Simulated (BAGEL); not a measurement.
**B3H3O3 (SMILES B1OBOBO1): HF/3-21G (density fitting with cc-pvqz-jkfit)**

Aim: the energy change on altering one bond length of B3H3O3 at HF/3-21G (density fitting with cc-pvqz-jkfit), from 2 runs. 

The calculation is run with BAGEL 1.2.2.

3 further runs of the same task are left out: 3 that didn't finish.

## 1. The molecule

B3H3O3: 9 atoms, total charge 0, spin state singlet. SMILES: `B1OBOBO1`. Geometry: relaxed at PBE0-D4/def2-TZVP. This is one conformer, not always the lowest.

Bond lengths: B1–O2 1.372 Å, O2–B3 1.372 Å, B3–O4 1.372 Å, O4–B5 1.372 Å, B1–O6 1.372 Å, B5–O6 1.372 Å, B1–H7 1.190 Å, B3–H8 1.190 Å, B5–H9 1.190 Å. Some angles: B1–O2–B3 120.3°, O2–B1–O6 119.7°, O2–B3–O4 119.7°, B3–O4–B5 120.3°, O4–B5–O6 119.7°, B1–O6–B5 120.3°, O2–B1–H7 120.2°, O6–B1–H7 120.2°, O2–B3–H8 120.2°, O4–B3–H8 120.2°.

## 2. A single-point energy at HF/3-21G (density fitting with cc-pvqz-jkfit)

The input, calc.json:

```json
{ "bagel": [

{
  "title": "molecule",
  "basis": "3-21g",
  "df_basis": "cc-pvqz-jkfit",
  "angstrom": "true",
  "geometry": [
    { "atom": "B", "xyz": [       1.301600,       0.115800,      -0.424700 ] },
    { "atom": "O", "xyz": [       0.612800,      -1.053500,      -0.624800 ] },
    { "atom": "B", "xyz": [      -0.686900,      -1.172700,      -0.202300 ] },
    { "atom": "O", "xyz": [      -1.297400,      -0.115400,       0.423200 ] },
    { "atom": "B", "xyz": [      -0.614800,       1.056900,       0.626900 ] },
    { "atom": "O", "xyz": [       0.684600,       1.168900,       0.201600 ] },
    { "atom": "H", "xyz": [       2.429300,       0.216200,      -0.792600 ] },
    { "atom": "H", "xyz": [      -1.281900,      -2.188700,      -0.377500 ] },
    { "atom": "H", "xyz": [      -1.147300,       1.972500,       1.170100 ] }
  ]
},

{ "title": "hf", "charge": 0 },

{ "title": "print", "file": "orbitals.molden", "orbitals": "true" }

]}
```

Command:

```bash
$ BAGEL_NUM_THREADS=1 BAGEL calc.json > calc.out
```

The program printed:

```text
* using 1 threads per process

  ===============================================================
  ===============================================================

  *** Geometry ***

  { "atom" : "B", "xyz" : [      2.459668,      0.218830,     -0.802567 ] },
  { "atom" : "O", "xyz" : [      1.158024,     -1.990826,     -1.180701 ] },
  { "atom" : "B", "xyz" : [     -1.298053,     -2.216082,     -0.382292 ] },
  { "atom" : "O", "xyz" : [     -2.451731,     -0.218074,      0.799732 ] },
  { "atom" : "B", "xyz" : [     -1.161804,      1.997252,      1.184669 ] },
  { "atom" : "O", "xyz" : [      1.293707,      2.208901,      0.380969 ] },
  { "atom" : "H", "xyz" : [      4.590712,      0.408559,     -1.497797 ] },
  { "atom" : "H", "xyz" : [     -2.422440,     -4.136044,     -0.713372 ] },
  { "atom" : "H", "xyz" : [     -2.168083,      3.727485,      2.211169 ] },

  Number of auxiliary basis functions:      789

  Since a DF basis is specified, we compute 2- and 3-index integrals:
    o Being stored without compression. Storage requirement is 0.023 GB

  Number of basis functions:       60
  Number of electrons      :       42

    * METHOD: MOLECULE                             0.76

  *** RHF ***

  === Nuclear Repulsion ===
   201.5010933375

      * DIIS with orbital gradients will be used.

  === RHF iteration (3-21g) ===
      0       -298.83333010          0.02885538           0.10
      1       -298.99288709          0.01700669           0.10
      2       -299.04817803          0.00156211           0.10
      3       -299.04937302          0.00015953           0.10
      4       -299.04939177          0.00003243           0.10
      5       -299.04939254          0.00000699           0.10
      6       -299.04939257          0.00000123           0.10
      7       -299.04939257          0.00000049           0.10
      8       -299.04939257          0.00000017           0.10
      9       -299.04939257          0.00000003           0.10
     10       -299.04939257          0.00000001           0.11
     11       -299.04939257          0.00000000           0.10
    * SCF iteration converged.

    * Permanent dipole moment:
           (    0.000271,     0.000117,     0.000168) a.u.

    * METHOD: HF                                   1.41

    * METHOD: PRINT                                0.01

  ===============================================================
```

It took 2.5 s on 1 thread of Intel Xeon Platinum 8259CL at 2.50GHz (Skylake/Cascade Lake), shared host; peak memory 0.13 GiB.

## 3. The distorted shape

The input, calc.json:

```json
{ "bagel": [

{
  "title": "molecule",
  "basis": "3-21g",
  "df_basis": "cc-pvqz-jkfit",
  "angstrom": "true",
  "geometry": [
    { "atom": "B", "xyz": [       1.567835,      -0.341975,      -0.696285 ] },
    { "atom": "O", "xyz": [       0.879035,      -1.511275,      -0.896385 ] },
    { "atom": "B", "xyz": [      -0.420665,      -1.630475,      -0.473885 ] },
    { "atom": "O", "xyz": [      -1.031165,      -0.573175,       0.151615 ] },
    { "atom": "B", "xyz": [      -0.348565,       0.599125,       0.355315 ] },
    { "atom": "O", "xyz": [       0.950835,       0.711125,      -0.069985 ] },
    { "atom": "H", "xyz": [       2.695535,      -0.241575,      -1.064185 ] },
    { "atom": "H", "xyz": [      -1.015665,      -2.646475,      -0.649085 ] },
    { "atom": "H", "xyz": [      -1.147300,       1.972500,       1.170100 ] }
  ]
},

{ "title": "hf" },

{ "title": "print", "file": "orbitals.molden", "orbitals": "true" }

]}
```

Command:

```bash
$ BAGEL_NUM_THREADS=1 BAGEL calc.json > calc.out
```

The program printed:

```text
* using 1 threads per process

  ===============================================================
  ===============================================================

  *** Geometry ***

  { "atom" : "B", "xyz" : [      2.962779,     -0.646239,     -1.315788 ] },
  { "atom" : "O", "xyz" : [      1.661135,     -2.855896,     -1.693922 ] },
  { "atom" : "B", "xyz" : [     -0.794942,     -3.081151,     -0.895513 ] },
  { "atom" : "O", "xyz" : [     -1.948619,     -1.083144,      0.286511 ] },
  { "atom" : "B", "xyz" : [     -0.658692,      1.132182,      0.671448 ] },
  { "atom" : "O", "xyz" : [      1.796818,      1.343831,     -0.132252 ] },
  { "atom" : "H", "xyz" : [      5.093823,     -0.456511,     -2.011018 ] },
  { "atom" : "H", "xyz" : [     -1.919329,     -5.001113,     -1.226593 ] },
  { "atom" : "H", "xyz" : [     -2.168083,      3.727485,      2.211169 ] },

  Number of auxiliary basis functions:      789

  Since a DF basis is specified, we compute 2- and 3-index integrals:
    o Being stored without compression. Storage requirement is 0.023 GB

  Number of basis functions:       60
  Number of electrons      :       42

    * METHOD: MOLECULE                             0.88

  *** RHF ***

  === Nuclear Repulsion ===
   199.6552253824

      * DIIS with orbital gradients will be used.

  === RHF iteration (3-21g) ===
      0       -298.75348333          0.02866950           0.10
      1       -298.91285000          0.01694645           0.10
      2       -298.96767601          0.00159411           0.10
      3       -298.96897049          0.00016837           0.10
      4       -298.96899147          0.00003996           0.10
      5       -298.96899247          0.00001504           0.11
      6       -298.96899256          0.00000580           0.10
      7       -298.96899258          0.00000150           0.10
      8       -298.96899258          0.00000056           0.10
      9       -298.96899258          0.00000013           0.10
     10       -298.96899258          0.00000004           0.10
     11       -298.96899258          0.00000001           0.10
    * SCF iteration converged.

    * Permanent dipole moment:
           (   -0.174328,     0.300292,     0.178239) a.u.

    * METHOD: HF                                   1.43

    * METHOD: PRINT                                0.01

  ===============================================================
```

Wall time 2.6 s (1 thread of Intel Xeon Platinum 8259CL at 2.50GHz (Skylake/Cascade Lake), shared host); peak memory 0.13 GiB.

## 4. Outcome

At HF/3-21G (density fitting with cc-pvqz-jkfit):

| quantity | value |
| --- | --- |
| first shape: total energy | -299.04939 Eh |
| first shape: dipole moment | 0.00 D |
| first shape: HOMO energy | -13.52 eV |
| first shape: LUMO energy | 3.57 eV |
| first shape: HOMO–LUMO gap | 17.09 eV |
| distorted shape: total energy | -298.96899 Eh |
| distorted shape: dipole moment | 0.99 D |
| distorted shape: HOMO energy | -11.38 eV |
| distorted shape: LUMO energy | 3.32 eV |
| distorted shape: HOMO–LUMO gap | 14.71 eV |
| energy change with the B5–H9 bond stretched from 1.190 to 1.786 Å | 2.188 eV |

With the B5–H9 bond stretched from 1.190 to 1.786 Å the energy rises by 2.19 eV (50 kcal/mol). The first shape isn't relaxed at this level, so the change isn't measured from a minimum.
